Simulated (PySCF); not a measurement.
# C₅H₅F₃O₂: runs on many settings

Which settings matter for C₅H₅F₃O₂ (`C=C(OC(F)(F)F)C(C)=O`)?

Programs: PySCF 2.14.0, with density-fitted response routines of our own. Each step states its level of theory. These are calculated values for one molecule, in the gas phase or a continuum, unless marked as measured. Atoms count from 0, in the outputs and in this text.

## (1) The starting structure

15 atoms, charge 0, multiplicity 1; geometry from: GFN2-xTB.

Bonds of the start (Å): C0–C1 1.33, C1–O2 1.40, O2–C3 1.32, C3–F4 1.33, C3–F5 1.34, C3–F6 1.34, C1–C7 1.50, C7–C8 1.50, C7–O9 1.20, C0–H10 1.08, C0–H11 1.08, C8–H12 1.09, C8–H13 1.09, C8–H14 1.09.

## (2) J couplings: HF/6-31++G**

Job settings and geometry (Å):

```
{"job": {"kind": "j", "xc": "HF", "basis": "6-31++G**"}, "charge": 0, "multiplicity": 1}
C      0.138180    -1.370062     1.228173
C      0.220485    -0.410438     0.316726
O     -0.833207     0.404859    -0.121537
C     -2.041532     0.245888     0.389207
F     -2.861252     1.123891    -0.177736
F     -2.569186    -0.970562     0.180777
F     -2.108027     0.449928     1.714307
C      1.517385    -0.088406    -0.368941
C      1.454063     1.017724    -1.374023
O      2.515773    -0.705376    -0.097105
H     -0.755735    -1.650188     1.755711
H      1.041036    -1.909082     1.457658
H      1.109017     1.929753    -0.891548
H      0.733265     0.765203    -2.148971
H      2.435321     1.174857    -1.812820
```

Level: HF/6-31++G** indirect spin-spin coupling, non-relativistic, gas phase.

The run is started by

```
$ OMP_NUM_THREADS=1 python probes_run.py task.json out
```

The driver reads the jobs from task.json and runs them one after another.

The program printed:

```text
final grid: 140128 points
cycle   1  E = -639.9645564989  dE =  2.560e+00  |g| = 1.231e+00  |ddm| = 5.153e+00
cycle   2  E = -640.1711147994  dE = -2.066e-01  |g| = 8.507e-01  |ddm| = 3.089e+00
cycle   3  E = -640.3003745801  dE = -1.293e-01  |g| = 1.259e-01  |ddm| = 2.023e+00
cycle   4  E = -640.3045839099  dE = -4.209e-03  |g| = 5.545e-02  |ddm| = 2.978e-01
cycle   5  E = -640.3054267656  dE = -8.429e-04  |g| = 1.224e-02  |ddm| = 2.151e-01
cycle   6  E = -640.3055024752  dE = -7.571e-05  |g| = 5.847e-03  |ddm| = 4.601e-02
cycle   7  E = -640.3055234306  dE = -2.096e-05  |g| = 1.863e-03  |ddm| = 2.931e-02
cycle   8  E = -640.3055258496  dE = -2.419e-06  |g| = 6.116e-04  |ddm| = 8.469e-03
cycle   9  E = -640.3055261221  dE = -2.725e-07  |g| = 2.440e-04  |ddm| = 2.597e-03
cycle  10  E = -640.3055261544  dE = -3.225e-08  |g| = 5.890e-05  |ddm| = 9.235e-04
cycle  11  E = -640.3055261574  dE = -2.990e-09  |g| = 2.175e-05  |ddm| = 3.065e-04
cycle  12  E = -640.3055261577  dE = -3.297e-10  |g| = 9.822e-06  |ddm| = 9.805e-05
converged SCF energy = -640.3055261577

Indirect spin-spin couplings (Hz)
  i      j    bonds     total        FC       PSO       DSO        SD
  0 C    4 F    4      4.371     5.929     0.048    -0.349    -1.256
  0 C    5 F    4      4.622     5.391    -0.269     0.189    -0.688
  0 C    6 F    4      4.624     5.399    -0.268     0.188    -0.696
  0 C   10 H    1     83.231    82.837    -0.461     0.855         -
  0 C   11 H    1     89.908    89.453    -0.313     0.767         -
  0 C   12 H    4     28.567    28.635     0.189    -0.258         -
  0 C   13 H    4     28.601    28.669     0.189    -0.257         -
  0 C   14 H    4      5.608     5.702     0.250    -0.344         -
  1 C    4 F    3      3.399     1.327     0.030    -0.365     2.407
  1 C    5 F    3     -3.464    -3.218    -0.722     0.123     0.353
  1 C    6 F    3     -3.492    -3.259    -0.721     0.123     0.365
  1 C   10 H    2    118.055   119.652    -1.371    -0.226         -
  1 C   11 H    2    120.547   122.337    -1.651    -0.139         -
  1 C   12 H    3    -32.000   -32.020    -0.151     0.171         -
  1 C   13 H    3    -32.033   -32.053    -0.151     0.171         -
  1 C   14 H    3     -2.048    -1.943     0.216    -0.321         -
  2 O    4 F    2    -52.435   -57.413     5.611    -0.099    -0.534
  2 O    5 F    2    -17.367   -19.439     5.669    -0.045    -3.552
  2 O    6 F    2    -17.360   -19.434     5.673    -0.045    -3.553
  2 O   10 H    3     -7.717    -8.028     0.322    -0.011         -
  2 O   11 H    3    -10.647   -11.128     0.263     0.219         -
  2 O   12 H    4      0.463     0.613     0.131    -0.282         -
  2 O   13 H    4      0.467     0.617     0.131    -0.282         -
  2 O   14 H    4     -1.438    -1.409    -0.137     0.108         -
  3 C    4 F    1    -53.148   -31.609   -30.049     1.756     6.754
  3 C    5 F    1    -76.938   -59.043   -27.139     1.785     7.459
  3 C    6 F    1    -76.953   -59.073   -27.132     1.785     7.466
  3 C   10 H    4     -0.409    -0.559    -0.348     0.498         -
  3 C   11 H    4     -1.287    -1.183     0.142    -0.246         -
  3 C   12 H    5      0.332     0.286     0.030     0.016         -
  3 C   13 H    5      0.332     0.286     0.031     0.015         -
  4 F    5 F    2    220.951   231.465   -49.140     0.053    38.573
  4 F    6 F    2    220.848   231.327   -49.120     0.053    38.589
  4 F    7 C    4      4.205     4.814     0.086    -0.162    -0.533
  4 F    8 C    5     -0.713    -0.645     0.025    -0.060    -0.032
  4 F    9 O    5      1.293     2.462     0.015     0.141    -1.325
  4 F   10 H    5     -2.794    -1.928     0.317    -1.277     0.094
  4 F   11 H    5     -1.074    -0.647     0.775    -1.488     0.287
  4 F   12 H    6      0.690     0.853    -0.257     0.179    -0.085
  4 F   13 H    6      0.691     0.854    -0.256     0.177    -0.085
  4 F   14 H    6     -0.252     0.077     0.446    -0.735    -0.040
  5 F    6 F    2    202.086   234.325   -72.357     0.192    39.925
  5 F    7 C    4      0.666     1.065    -0.020    -0.113    -0.267
  5 F    9 O    5      0.423     0.675    -0.001     0.103    -0.354
  5 F   10 H    5      1.704     1.688    -1.668     1.856    -0.172
  5 F   11 H    5      0.937     0.442     0.501    -0.816     0.811
  5 F   12 H    6      0.232     0.426     0.482    -0.824     0.147
  5 F   14 H    6     -0.196     0.173     0.560    -0.917    -0.011
  6 F    7 C    4      0.683     1.085    -0.020    -0.112    -0.270
  6 F    9 O    5      0.429     0.691    -0.001     0.102    -0.363
  6 F   10 H    5      1.666     1.651    -1.660     1.851    -0.176
  6 F   11 H    5      0.902     0.406     0.500    -0.815     0.810
  6 F   13 H    6      0.236     0.431     0.482    -0.824     0.147
  6 F   14 H    6     -0.195     0.174     0.559    -0.916    -0.012
  7 C   10 H    3    -62.183   -62.061     0.227    -0.348         -
  7 C   11 H    3    -64.069   -63.915    -0.283     0.128         -
  7 C   12 H    2     -8.182    -8.193    -0.111     0.122         -
  7 C   13 H    2     -8.181    -8.193    -0.111     0.122         -
  7 C   14 H    2    -11.134   -10.755    -0.387     0.009         -
  8 C   10 H    4      7.601     7.668     0.257    -0.323         -
  8 C   11 H    4      6.520     6.592     0.213    -0.284         -
  8 C   12 H    1    171.321   169.694     0.855     0.771         -
  8 C   13 H    1    171.306   169.680     0.856     0.771         -
  8 C   14 H    1    174.101   172.648     0.750     0.703         -
  9 O   10 H    4    -44.790   -44.600    -0.371     0.181         -
  9 O   11 H    4    -43.654   -43.477     0.017    -0.194         -
  9 O   12 H    3     -4.084    -4.560     0.236     0.240         -
  9 O   13 H    3     -4.086    -4.562     0.235     0.240         -
  9 O   14 H    3     -0.125    -0.845     0.705     0.015         -
 10 H   11 H    2     40.448    41.149     2.224    -2.925         -
 10 H   12 H    5    -14.520   -14.163     0.717    -1.074         -
 10 H   13 H    5    -14.537   -14.179     0.717    -1.074         -
 10 H   14 H    5     -2.162    -1.721     0.913    -1.354         -
 11 H   12 H    5    -14.193   -13.824     0.714    -1.083         -
 11 H   13 H    5    -14.209   -13.840     0.714    -1.082         -
 11 H   14 H    5     -2.524    -2.167     0.727    -1.084         -
 12 H   13 H    2    -38.071   -37.741     1.769    -2.099         -
 12 H   14 H    2    -28.553   -27.946     1.937    -2.544         -
 13 H   14 H    2    -28.563   -27.956     1.936    -2.543         -
```


It converged, yet the result is unsound: the reference is near a triplet instability, so Fermi-contact and spin-dipole terms are unreliable.

## (3) Nuclear shieldings: PBE0/pcSseg-1

Same as in step 2 but for these lines:

```diff
@@ -1,2 +1,2 @@
-{"job": {"kind": "j", "xc": "HF", "basis": "6-31++G**"}, "charge": 0, "multiplicity": 1}
+{"job": {"kind": "nmr", "xc": "PBE0", "basis": "pcSseg-1", "pop": true}, "charge": 0, "multiplicity": 1}
 C      0.138180    -1.370062     1.228173
```

With the program's defaults for keys left out, this is: GIAO PBE0/pcSseg-1 NMR shielding, non-relativistic, gas phase.

The program printed:

```text
coarse grid: 13960 points
cycle   1  E = -642.3943372811  dE =  1.911e+00  |g| = 1.263e+00  |ddm| = 3.513e+00
cycle   2  E = -641.7822368308  dE =  6.121e-01  |g| = 2.241e+00  |ddm| = 3.217e+00
cycle   3  E = -642.6543393560  dE = -8.721e-01  |g| = 3.743e-01  |ddm| = 2.657e+00
cycle   4  E = -642.6799406487  dE = -2.560e-02  |g| = 9.276e-02  |ddm| = 3.530e-01
cycle   5  E = -642.6812646352  dE = -1.324e-03  |g| = 2.197e-02  |ddm| = 7.875e-02
cycle   6  E = -642.6813604505  dE = -9.582e-05  |g| = 6.718e-03  |ddm| = 1.742e-02
cycle   7  E = -642.6813690059  dE = -8.555e-06  |g| = 2.883e-03  |ddm| = 6.575e-03
final grid: 140128 points
cycle   8  E = -642.7810099013  dE = -2.790e-05  |g| = 1.635e-02  |ddm| = 3.039e-02
cycle   9  E = -642.7808854791  dE =  1.244e-04  |g| = 3.039e-02  |ddm| = 3.646e-02
cycle  10  E = -642.7810590423  dE = -1.736e-04  |g| = 2.827e-03  |ddm| = 2.626e-02
cycle  11  E = -642.7810604110  dE = -1.369e-06  |g| = 4.579e-04  |ddm| = 2.373e-03
cycle  12  E = -642.7810604393  dE = -2.830e-08  |g| = 2.870e-04  |ddm| = 5.712e-04
cycle  13  E = -642.7810604574  dE = -1.809e-08  |g| = 5.656e-05  |ddm| = 2.364e-04
cycle  14  E = -642.7810604580  dE = -5.473e-10  |g| = 1.256e-05  |ddm| = 3.885e-05
converged SCF energy = -642.7810604580

GIAO shielding tensors (ppm)
atom      isotropic    diamagn.    paramagn.     s11        s22        s33       span
  0 C       75.703     256.547    -180.843    -18.994     66.028    180.076    199.069
  1 C       29.640     258.447    -228.807    -73.476     74.874     87.521    160.997
  2 O      166.152     406.300    -240.148    136.767    167.116    194.573     57.806
  3 C       56.889     237.681    -180.792     53.714     54.604     62.350      8.636
  4 F      240.505     469.360    -228.855    177.872    190.364    353.279    175.407
  5 F      246.084     472.450    -226.366    164.879    219.480    353.894    189.015
  6 F      246.107     472.437    -226.330    164.862    219.403    354.055    189.194
  7 C       -8.177     247.260    -255.437   -106.112    -13.551     95.131    201.243
  8 C      157.997     251.805     -93.807    137.367    149.352    187.273     49.906
  9 O     -300.900     398.134    -699.034   -855.708   -397.912    350.921   1206.629
 10 H       26.144      30.974      -4.830     23.567     24.094     30.771      7.203
 11 H       25.274      31.243      -5.969     22.857     24.875     28.089      5.232
 12 H       29.154      30.145      -0.991     25.066     30.150     32.246      7.180
 13 H       29.155      30.146      -0.991     25.070     30.143     32.251      7.181
 14 H       29.527      27.855       1.672     25.814     27.665     35.102      9.288
```


Shifts follow as δ = σ(reference) − σ, with reference shieldings (ppm) from runs at the same level and on the same kind of geometry: 1H TMS 31.72, 13C TMS 186.9, 19F CFCl3 170.9, 17O H2O 336.1. The references are single molecules in the gas phase, so shifts against H2O, NH3, PH3, H3PO4 or CFCl3 are not on the usual liquid scales and can be off by tens of ppm. Atoms listed in one row are averaged.

| atoms | environment | σ (ppm) | δ (ppm) | δ scaled to CDCl3 |
| --- | --- | --- | --- | --- |
| C7 | ketone carbonyl carbon | -8.2 | 195.1 | 188.5 |
| C1 | alkene carbon bearing oxygen | 29.6 | 157.3 | 151.6 |
| C3 | CF3 carbon | 56.9 | 130.0 | 125.0 |
| C0 | β carbon of a C=C–C=O unit | 75.7 | 111.2 | 106.6 |
| C8 | methyl carbon α to a carbonyl | 158.0 | 28.9 | 26.3 |
| H11 | hydrogen on a β carbon of a C=C–C=O unit | 25.27 | 6.44 | 6.18 |
| H10 | hydrogen on a β carbon of a C=C–C=O unit | 26.14 | 5.57 | 5.36 |
| H12, H13, H14 | hydrogen on a methyl carbon α to a carbonyl | 29.28 | 2.44 | 2.40 |
| O9 | ketone oxygen | -300.9 | 637.0 | – |
| O2 | ether oxygen | 166.2 | 169.9 | – |
| F4, F5, F6 | fluorine of an OCF3 group | 244.2 | -73.3 | – |

The scaled column applies a straight-line fit of computed shieldings to shifts measured in CDCl3; 19F shifts take a fit of their own (root-mean-square error 0.16 ppm for H, 1.9 ppm for C).

Charges from the same density, by scheme (e):

| atoms | Mulliken | IAO | Hirshfeld | ESP fit |
| --- | --- | --- | --- | --- |
| C0 | -0.04 | -0.31 | -0.09 | -0.44 |
| C1 | -0.04 | 0.12 | 0.05 | 0.07 |
| O2 | -0.48 | -0.33 | -0.10 | -0.27 |
| C3 | 0.96 | 0.95 | 0.32 | 0.65 |
| F4, F5, F6 | -0.26 | -0.28 | -0.09 | -0.18 |
| C7 | 0.20 | 0.38 | 0.16 | 0.68 |
| C8 | -0.22 | -0.48 | -0.13 | -0.58 |
| O9 | -0.35 | -0.40 | -0.22 | -0.50 |

Mayer bond orders: C0–C1 1.89, C1–O2 0.89, O2–C3 1.09, C3–F4 1.07, C3–F5 1.00, C3–F6 1.00, C1–C7 0.91, C7–C8 1.03, C7–O9 2.02.

Orbitals, density, ELF and potential are computed afterwards from the orbital file.

Frontier orbitals at PBE0/pcSseg-1, with the share of their density that lies nearest to each atom:

```
orbital  energy (eV)                                   lies on
   HOMO        -8.03    O9 66 %; C1, C8 about 9 % each; C7 7 %
   LUMO        -2.03  C0, C7 about 23 % each; O9 20 %; C1 14 %
```

ELF in a plane through or near 11 of the atoms.

Ten even steps from ' ' (0.00) to '@' (1.00):
```
                                                        
                                                        
                                                        
                                    ....                
                                --**##**==::            
                                --%%++==%%++..          
              ..::--::    ::==    **++####==            
        **%%%%++++##++..  ##%%##======++..              
      --@@@@@@@@==--==..  ####%%##==**::::              
      ::@@@@@@%%++%%%%--::==####**----::                
        ++##++::++%%--**%%::::++::                      
              ..====--++%%..--%%++::::                  
          ::##%%##--##::..==##::--@@@@@@**              
          ::**%%%%**%%--  **%%==--@@@@@@@@..            
            --**%%%%%%::::@@@@@@##**@@@@**              
              ..--==--  --@@@@@@##......                
                        ..%%@@%%::                      
                                                        
                                                        
                                                        
```
The map spans 11.6 Å across and 10.4 Å up, centred on the molecule. Atoms in the plane (x, y in Å): C0 (0.8, -1.7), C1 (0.1, -0.6), O2 (0.6, 0.8), C3 (1.9, 1.0), F4 (2.1, 2.3), C7 (-1.4, -0.6), C8 (-2.1, 0.7), O9 (-2.0, -1.7), H10 (1.9, -1.7), H11 (0.2, -2.6), H14 (-3.2, 0.6).

On the surface of density 0.002 e/bohr³ the electrostatic potential runs from -1.36 V near O9 to 1.19 V near H10.

(Continued in part 2 of 2.)

Time and hardware: 5 timed runs behind this (inputs of 15 atoms) took 11 to 40 s of wall time each (median 17 s), on one thread of Intel Xeon Platinum 8488C. Of these: HF/6-31++G** indirect spin-spin coupling, 35 s; PBE0/pcSseg-1 NMR shielding, 40 s. The times give a sense of scale, and aren't a controlled comparison. The hosts were shared with other jobs, which can slow a run.
